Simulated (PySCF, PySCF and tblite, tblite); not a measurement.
**C6H9NS: a path driven as pyramidal inversion, and NMR exchange**

How fast is pyramidal inversion in C6H9NS (`C1=C([C@H]2CN2)SCC1`), and when do the exchanging lines merge?

Programs: PySCF 2.14.0 with density-fitted response routines of our own, and tblite 0.8.0. All values are computed, except where a source is named. Atoms count from 0 throughout.

## (1) The molecule as given

17 atoms, charge 0, multiplicity 1; geometry from: force field or distance geometry start.

Bonds of the start (Å): C0–C1 1.33, C0–C7 1.50, C0–H8 1.08, C1–C2 1.47, C1–S5 1.75, C2–C3 1.50, C2–H9 1.08, C2–N4 1.46, C3–H10 1.07, C3–H11 1.09, C3–N4 1.46, C6–C7 1.53, C6–H13 1.09, C6–H14 1.09, C7–H15 1.10, C7–H16 1.10, N4–H12 1.02, S5–C6 1.82.

## (2) GFN2-xTB relaxation, start minimum

The job: settings as JSON, then the geometry in Å.

```
{"job": {"xc": "GFN2-xTB", "basis": "xTB", "kind": "relax"}, "charge": 0, "multiplicity": 1}
C     -0.614000     0.921000     0.102000
C      0.156400    -0.082800    -0.306000
C      1.566900    -0.010800    -0.724500
C      2.609800     0.376200     0.279800
N      2.536100    -0.985100    -0.230800
S     -0.668200    -1.624300    -0.262900
C     -2.293000    -0.852400    -0.008500
C     -2.011000     0.562200     0.505700
H     -0.269300     1.944300     0.161600
H      1.703200     0.315000    -1.748400
H      3.446700     0.962800    -0.050000
H      2.334300     0.491500     1.330300
H      2.062900    -1.624600     0.415000
H     -2.890200    -1.433600     0.701100
H     -2.823100    -0.817700    -0.962800
H     -2.745400     1.260400     0.088900
H     -2.108900     0.609800     1.595800
```

The run is started by

```sh
$ OMP_NUM_THREADS=1 python ens_run.py task.json out
```

One launch serves the whole session.

Log:

```text
step      E/eV     max force
  0    -640.76417    0.897
  1    -640.79675    0.405
  2    -640.81062    0.277
  3    -640.82156    0.258
  4    -640.82683    0.264
  5    -640.83098    0.165
  6    -640.83366    0.145
  7    -640.83618    0.145
  8    -640.83793    0.102
  9    -640.83881    0.070
 10    -640.83930    0.054
 11    -640.83965    0.046
 12    -640.83986    0.039
 13    -640.83998    0.024
 14    -640.84007    0.024
 15    -640.84016    0.022
 16    -640.84023    0.020
 17    -640.84027    0.017
 18    -640.84030    0.014
 19    -640.84032    0.012
 20    -640.84034    0.010
 21    -640.84035    0.009
 22    -640.84037    0.010
 23    -640.84038    0.012
 24    -640.84041    0.013
 25    -640.84043    0.012
 26    -640.84045    0.012
 27    -640.84047    0.014
 28    -640.84050    0.015
 29    -640.84055    0.021
 30    -640.84063    0.024
 31    -640.84074    0.030
 32    -640.84088    0.036
 33    -640.84102    0.032
 34    -640.84116    0.038
 35    -640.84128    0.035
 36    -640.84140    0.034
 37    -640.84155    0.036
 38    -640.84170    0.039
 39    -640.84183    0.042
 40    -640.84195    0.033
 41    -640.84207    0.022
 42    -640.84219    0.027
 43    -640.84234    0.032
 44    -640.84254    0.038
 45    -640.84286    0.041
 46    -640.84333    0.052
 47    -640.84390    0.080
 48    -640.84453    0.146
 49    -640.84550    0.118
 50    -640.84729    0.085
 51    -640.84943    0.119
 52    -640.85378    0.239
 53    -640.85529    0.201
 54    -640.86099    0.159
 55    -640.86476    0.205
 56    -640.86830    0.206
 57    -640.87336    0.242
 58    -640.87787    0.162
 59    -640.88123    0.132
 60    -640.88462    0.176
 61    -640.88852    0.219
 62    -640.89281    0.187
 63    -640.89993    0.251
 64    -640.90614    0.239
 65    -640.91112    0.280
 66    -640.91959    0.343
 67    -640.92528    0.211
 68    -640.93121    0.184
 69    -640.93641    0.170
 70    -640.93443    0.399
 71    -640.94011    0.146
 72    -640.94185    0.157
 73    -640.94384    0.098
 74    -640.94624    0.143
 75    -640.94736    0.102
 76    -640.94897    0.096
 77    -640.95188    0.084
 78    -640.95318    0.100
 79    -640.95407    0.093
 80    -640.95515    0.121
 81    -640.95637    0.124
 82    -640.95753    0.067
 83    -640.95832    0.058
 84    -640.95868    0.057
 85    -640.95906    0.041
 86    -640.95942    0.036
 87    -640.95973    0.038
 88    -640.96001    0.042
 89    -640.96025    0.036
 90    -640.96045    0.029
 91    -640.96065    0.030
 92    -640.96090    0.032
 93    -640.96121    0.035
 94    -640.96158    0.050
 95    -640.96205    0.052
 96    -640.96256    0.059
 97    -640.96306    0.054
 98    -640.96345    0.040
 99    -640.96376    0.043
100    -640.96400    0.034
101    -640.96416    0.019
102    -640.96425    0.015
103    -640.96429    0.012
104    -640.96431    0.012
105    -640.96433    0.009
106    -640.96434    0.008
107    -640.96434    0.006
108    -640.96435    0.004
109    -640.96435    0.004
110    -640.96435    0.003
111    -640.92528    1.129
112    -640.95128    0.976
113    -640.96319    0.187
114    -640.96551    0.098
115    -640.96652    0.064
116    -640.96697    0.049
117    -640.96735    0.046
118    -640.96760    0.040
119    -640.96775    0.029
120    -640.96782    0.018
121    -640.96787    0.021
122    -640.96791    0.020
123    -640.96794    0.016
124    -640.96796    0.017
125    -640.96800    0.019
126    -640.96805    0.028
127    -640.96812    0.031
128    -640.96819    0.024
129    -640.96825    0.021
130    -640.96831    0.022
131    -640.96837    0.023
132    -640.96843    0.024
133    -640.96849    0.020
134    -640.96855    0.024
135    -640.96863    0.024
136    -640.96871    0.028
137    -640.96881    0.028
138    -640.96892    0.029
139    -640.96904    0.037
140    -640.96918    0.030
141    -640.96932    0.038
142    -640.96948    0.040
143    -640.96968    0.053
144    -640.96990    0.062
145    -640.97010    0.045
146    -640.97023    0.033
147    -640.97032    0.031
148    -640.97041    0.025
149    -640.97047    0.021
150    -640.97051    0.016
151    -640.97054    0.018
152    -640.97057    0.018
153    -640.97060    0.019
154    -640.97063    0.011
155    -640.97065    0.016
156    -640.97068    0.020
157    -640.97072    0.018
158    -640.97075    0.010
159    -640.97076    0.009
160    -640.97078    0.009
161    -640.97080    0.013
162    -640.97082    0.014
163    -640.97084    0.011
164    -640.97086    0.009
165    -640.97088    0.011
166    -640.97089    0.012
167    -640.97091    0.012
168    -640.97091    0.007
169    -640.97092    0.007
170    -640.97092    0.006
171    -640.97093    0.006
172    -640.97093    0.005
173    -640.97093    0.004
174    -640.97094    0.003
175    -640.97094    0.004
176    -640.97094    0.005
177    -640.97095    0.005
178    -640.97095    0.005
179    -640.97095    0.005
180    -640.97096    0.006
181    -640.97096    0.005
182    -640.97097    0.005
183    -640.97098    0.005
184    -640.97098    0.006
185    -640.97099    0.005
186    -640.97099    0.005
187    -640.97100    0.005
188    -640.97100    0.005
189    -640.97100    0.004
190    -640.97100    0.002
191    -640.97101    0.003
```

Relaxing gained 0.207 eV and moved the atoms by 0.86 Å on average (rms).

## (3) Relaxed scan, inversion

The job: settings as JSON, then the geometry in Å.

```
{"job": {"xc": "GFN2-xTB", "basis": "xTB", "coordinate": [["t", [12, 3, 2, 4], 0.3333333333333333], ["t", [3, 2, 12, 4], 0.3333333333333333], ["t", [2, 12, 3, 4], 0.3333333333333333]], "kind": "drive"}, "charge": 0, "multiplicity": 1}
C     -0.812900     1.077857    -0.271304
C      0.182269     0.213402    -0.091283
C      1.602791     0.409145    -0.408073
C      2.659352    -0.226622     0.422602
N      2.414742    -0.673895    -0.924317
S     -0.349705    -1.332450     0.596694
C     -2.107790    -0.879170     0.388057
C     -2.171275     0.633697     0.177756
H     -0.670133     2.065992    -0.673748
H      1.821191     1.374058    -0.855612
H      3.591254     0.302985     0.565940
H      2.353032    -0.846536     1.256976
H      1.915727    -1.558346    -0.972063
H     -2.647091    -1.213930     1.271357
H     -2.473977    -1.424411    -0.482840
H     -2.937023     0.885907    -0.558639
H     -2.429798     1.145231     1.111782
```

Log:

```text
point  coordinate     E/eV
  0    -41.500     -640.81432
  1    -27.900     -640.51201
  2    -13.800     -640.33190
  3     -0.100     -640.27629
  4     13.600     -640.31418
  5     27.500     -640.46741
  6     41.000     -640.72838
  7     50.700     -640.86019
```

The highest point is number 3, 12.4 kcal/mol above the first.

## (4) Nudged elastic band, leg 1

Changed since step 3:

```diff
@@ -1,2 +1,2 @@
-{"job": {"xc": "GFN2-xTB", "basis": "xTB", "coordinate": [["t", [12, 3, 2, 4], 0.3333333333333333], ["t", [3, 2, 12, 4], 0.3333333333333333], ["t", [2, 12, 3, 4], 0.3333333333333333]], "kind": "drive"}, "charge": 0, "multiplicity": 1}
+{"job": {"xc": "GFN2-xTB", "basis": "xTB", "kind": "neb"}, "charge": 0, "multiplicity": 1}
 C     -0.812900     1.077857    -0.271304
```

Log:

```text
image   E - E0 / eV
  0       0.0000
  1       0.1399
  2       0.6953
  3       0.3334
  4       0.1272
  5       0.1082
  6       0.1048
```

The highest point is number 2, 16.0 kcal/mol above the first.

## (5) Saddle search, leg 1

The job: settings as JSON, then the geometry in Å.

```
{"job": {"xc": "GFN2-xTB", "basis": "xTB", "kind": "saddle"}, "charge": 0, "multiplicity": 1}
C     -0.830002     1.076067    -0.288575
C      0.144635     0.188043    -0.112899
C      1.571621     0.331372    -0.461787
C      2.641355    -0.231330     0.443507
N      2.328522    -0.797245    -0.794735
S     -0.405965    -1.335797     0.591924
C     -2.159738    -0.850219     0.380001
C     -2.195288     0.663834     0.173027
H     -0.669335     2.058402    -0.699668
H      1.786787     1.271297    -0.979588
H      3.573054     0.325558     0.542099
H      2.333741    -0.745722     1.352416
H      2.518841    -1.504465    -1.457285
H     -2.712872    -1.178272     1.256795
H     -2.529397    -1.384145    -0.496430
H     -2.960407     0.933034    -0.558231
H     -2.435552     1.179589     1.109428
```

Log:

```text
step      E/eV     max force
  0    -640.27566   0.0377
  1    -640.27694   0.0595
  2    -640.27712   0.0088
  3    -640.27715   0.0106
  4    -640.27719   0.0024
lowest wavenumbers (cm-1): -936.0 37.2 78.9 138.4 158.4 303.5
```

Point group C1; 1 imaginary mode, 936i cm⁻¹, carried by H12, N4. Steps downhill from it reached both ends.

## (6) Shieldings, start: PBE0/pcSseg-1 in benzene

The job: settings as JSON, then the geometry in Å.

```
{"job": {"kind": "nmr", "xc": "PBE0", "basis": "pcSseg-1", "solvent": "benzene", "pop": false}, "charge": 0, "multiplicity": 1}
C     -0.812900     1.077857    -0.271304
C      0.182269     0.213402    -0.091283
C      1.602791     0.409145    -0.408073
C      2.659352    -0.226622     0.422602
N      2.414742    -0.673895    -0.924317
S     -0.349705    -1.332450     0.596694
C     -2.107790    -0.879170     0.388057
C     -2.171275     0.633697     0.177756
H     -0.670133     2.065992    -0.673748
H      1.821191     1.374058    -0.855612
H      3.591254     0.302985     0.565940
H      2.353032    -0.846536     1.256976
H      1.915727    -1.558346    -0.972063
H     -2.647091    -1.213930     1.271357
H     -2.473977    -1.424411    -0.482840
H     -2.937023     0.885907    -0.558639
H     -2.429798     1.145231     1.111782
```

Log:

```text
coarse grid: 14784 points
cycle   1  E = -686.3278750320  dE =  1.328e+00  |g| = 3.465e-01  |ddm| = 3.941e+00
cycle   2  E = -686.3280418733  dE = -1.668e-04  |g| = 3.628e-01  |ddm| = 7.067e-01
cycle   3  E = -686.3574887079  dE = -2.945e-02  |g| = 8.721e-02  |ddm| = 3.839e-01
cycle   4  E = -686.3591155138  dE = -1.627e-03  |g| = 3.456e-02  |ddm| = 1.158e-01
cycle   5  E = -686.3593997574  dE = -2.842e-04  |g| = 8.799e-03  |ddm| = 4.211e-02
cycle   6  E = -686.3594162805  dE = -1.652e-05  |g| = 2.909e-03  |ddm| = 1.146e-02
cycle   7  E = -686.3594179905  dE = -1.710e-06  |g| = 5.755e-04  |ddm| = 2.640e-03
final grid: 138336 points
cycle   8  E = -686.4090185686  dE = -3.618e-05  |g| = 9.738e-03  |ddm| = 3.877e-02
cycle   9  E = -686.4090056342  dE =  1.293e-05  |g| = 1.206e-02  |ddm| = 2.258e-02
cycle  10  E = -686.4090427506  dE = -3.712e-05  |g| = 8.412e-04  |ddm| = 1.359e-02
cycle  11  E = -686.4090429168  dE = -1.662e-07  |g| = 2.972e-04  |ddm| = 1.249e-03
cycle  12  E = -686.4090429367  dE = -1.984e-08  |g| = 9.588e-05  |ddm| = 3.467e-04
cycle  13  E = -686.4090429386  dE = -1.939e-09  |g| = 3.564e-05  |ddm| = 1.066e-04
cycle  14  E = -686.4090429389  dE = -3.026e-10  |g| = 4.936e-06  |ddm| = 3.590e-05
converged SCF energy = -686.4090429389

GIAO shielding tensors (ppm)
atom      isotropic    diamagn.    paramagn.     s11        s22        s33       span
  0 C       62.716     251.612    -188.896    -30.476     89.048    129.575    160.051
  1 C       32.878     261.199    -228.321    -61.920     66.638     93.916    155.837
  2 C      155.382     242.015     -86.634    109.676    146.337    210.133    100.457
  3 C      160.891     255.594     -94.703    127.262    156.258    199.153     71.891
  4 N      231.130     321.817     -90.687    151.071    254.756    287.562    136.491
  5 S      462.761    1057.521    -594.760    277.493    349.116    761.676    484.183
  6 C      151.829     251.592     -99.763    111.317    166.330    177.841     66.524
  7 C      146.931     248.904    -101.974    113.718    156.423    170.651     56.933
  8 H       25.888      33.076      -7.188     23.658     24.731     29.276      5.618
  9 H       29.087      30.566      -1.479     21.300     27.547     38.413     17.113
 10 H       30.058      28.960       1.098     23.836     25.896     40.442     16.606
 11 H       29.775      31.472      -1.696     22.983     30.343     36.000     13.018
 12 H       31.186      33.040      -1.854     23.281     28.468     41.809     18.527
 13 H       28.430      29.453      -1.023     23.439     26.230     35.621     12.182
 14 H       28.281      30.158      -1.878     21.900     26.852     36.090     14.189
 15 H       28.684      28.853      -0.169     24.013     26.515     35.525     11.511
 16 H       28.561      29.138      -0.577     23.805     26.635     35.243     11.438
```

Run time: 25 s. Hardware: 1 thread of Arm Neoverse V2, shared host; peak memory 0.94 GiB.

In short: HOMO -5.93 eV, LUMO 0.24 eV; dipole 2.79 D.

## (7) Shieldings, saddle of leg 1: PBE0/pcSseg-1 in benzene

The job: settings as JSON, then the geometry in Å.

```
{"job": {"kind": "nmr", "xc": "PBE0", "basis": "pcSseg-1", "solvent": "benzene", "pop": false}, "charge": 0, "multiplicity": 1}
C     -0.822352     1.072252    -0.281055
C      0.141294     0.164151    -0.156044
C      1.571263     0.314628    -0.490984
C      2.631488    -0.204851     0.451995
N      2.349136    -0.812417    -0.774176
S     -0.420500    -1.383018     0.483799
C     -2.171811    -0.852197     0.369956
C     -2.187608     0.665828     0.184276
H     -0.651301     2.068961    -0.651034
H      1.782018     1.246145    -1.026442
H      3.551475     0.371188     0.556851
H      2.313055    -0.700437     1.367406
H      2.568811    -1.531206    -1.415329
H     -2.681722    -1.177893     1.273698
H     -2.603420    -1.368702    -0.488085
H     -2.956222     0.957039    -0.535031
H     -2.413603     1.170528     1.130199
```

Log:

```text
coarse grid: 14784 points
cycle   1  E = -686.2991019455  dE =  1.412e+00  |g| = 3.573e-01  |ddm| = 3.976e+00
cycle   2  E = -686.2970123757  dE =  2.090e-03  |g| = 3.951e-01  |ddm| = 7.192e-01
cycle   3  E = -686.3318180307  dE = -3.481e-02  |g| = 6.309e-02  |ddm| = 3.915e-01
cycle   4  E = -686.3325333431  dE = -7.153e-04  |g| = 3.317e-02  |ddm| = 1.018e-01
cycle   5  E = -686.3327909406  dE = -2.576e-04  |g| = 9.330e-03  |ddm| = 4.114e-02
cycle   6  E = -686.3328102085  dE = -1.927e-05  |g| = 2.915e-03  |ddm| = 1.163e-02
cycle   7  E = -686.3328119537  dE = -1.745e-06  |g| = 5.760e-04  |ddm| = 2.779e-03
final grid: 138336 points
cycle   8  E = -686.3822730497  dE = -3.414e-05  |g| = 9.734e-03  |ddm| = 3.526e-02
cycle   9  E = -686.3822596865  dE =  1.336e-05  |g| = 1.215e-02  |ddm| = 2.266e-02
cycle  10  E = -686.3822971078  dE = -3.742e-05  |g| = 7.896e-04  |ddm| = 1.368e-02
cycle  11  E = -686.3822972539  dE = -1.461e-07  |g| = 2.852e-04  |ddm| = 1.184e-03
cycle  12  E = -686.3822972718  dE = -1.791e-08  |g| = 9.842e-05  |ddm| = 3.362e-04
cycle  13  E = -686.3822972739  dE = -2.089e-09  |g| = 3.355e-05  |ddm| = 1.107e-04
cycle  14  E = -686.3822972741  dE = -2.749e-10  |g| = 4.536e-06  |ddm| = 3.463e-05
converged SCF energy = -686.3822972741

GIAO shielding tensors (ppm)
atom      isotropic    diamagn.    paramagn.     s11        s22        s33       span
  0 C       64.862     251.511    -186.649    -30.229     91.354    133.460    163.689
  1 C       26.984     259.510    -232.526    -64.834     59.618     86.170    151.004
  2 C      156.091     239.462     -83.371    107.864    140.582    219.826    111.962
  3 C      161.130     251.512     -90.382    123.002    150.011    210.376     87.374
  4 N      237.726     325.325     -87.598    134.496    240.398    338.285    203.788
  5 S      446.581    1056.502    -609.922    274.345    308.269    757.127    482.782
  6 C      152.464     251.540     -99.076    112.977    166.387    178.028     65.051
  7 C      146.894     248.632    -101.738    113.225    156.486    170.971     57.745
  8 H       26.022      32.876      -6.855     23.834     24.937     29.295      5.461
  9 H       28.408      29.560      -1.152     20.654     27.105     37.466     16.811
 10 H       29.329      28.168       1.161     23.073     25.675     39.238     16.165
 11 H       29.398      30.182      -0.784     22.201     29.445     36.548     14.347
 12 H       27.383      33.411      -6.028     22.252     24.012     35.886     13.635
 13 H       28.504      29.431      -0.927     23.587     26.321     35.605     12.019
 14 H       28.329      30.036      -1.707     22.058     26.927     36.001     13.944
 15 H       28.657      28.714      -0.058     23.961     26.641     35.367     11.406
 16 H       28.580      29.046      -0.466     23.822     26.756     35.164     11.342
```

It took 31 s on 1 thread of Arm Neoverse V2, shared host; peak memory 0.95 GiB.

In short: HOMO -5.71 eV, LUMO 0.37 eV; dipole 1.42 D.

Orbitals, density, ELF and potential are computed afterwards from the orbital file.

Frontier orbitals at PBE0/pcSseg-1, with the share of their density that lies nearest to each atom:

```
orbital  energy (eV)                                 lies on
   HOMO        -5.71               S5 48 %; C0 20 %; C1 10 %
   LUMO         0.37  C0, C1 about 28 % each; S5 8 %; H8 7 %
```

ELF in a plane through or near 7 of the atoms.

Ten even steps from '0' (0.00) to '9' (1.00):
```
0000000000000000000000000000
0000000000000000000000000000
0000000000000000000000000000
0000000000002332000000000000
0000000000026887300000000000
0000000000027987511221000000
0000000132016442765662000000
0000002565104332881362000000
0000014875103765662241000000
0000003765356463049850000000
0000001344188826354364100000
0000000035156583294399610000
0000000059951351276698600000
0000000189950179851367300000
0000000179920499970000000000
0000000025300499970000000000
0000000000000057610000000000
0000000000000000000000000000
0000000000000000000000000000
0000000000000000000000000000
```
The map spans 12.1 Å across and 9.5 Å up, centred on the molecule. Atoms in the plane (x, y in Å): C0 (0.9, -1.1), C1 (-0.1, -0.2), C2 (-1.6, -0.5), S5 (0.4, 1.5), C6 (2.1, 1.0), C7 (2.2, -0.5), H8 (0.7, -2.1).

On the surface of density 0.002 e/bohr³ the electrostatic potential runs from -1.20 V near S5 to 1.41 V near H12.

(Part 1 of 2 ends here.)
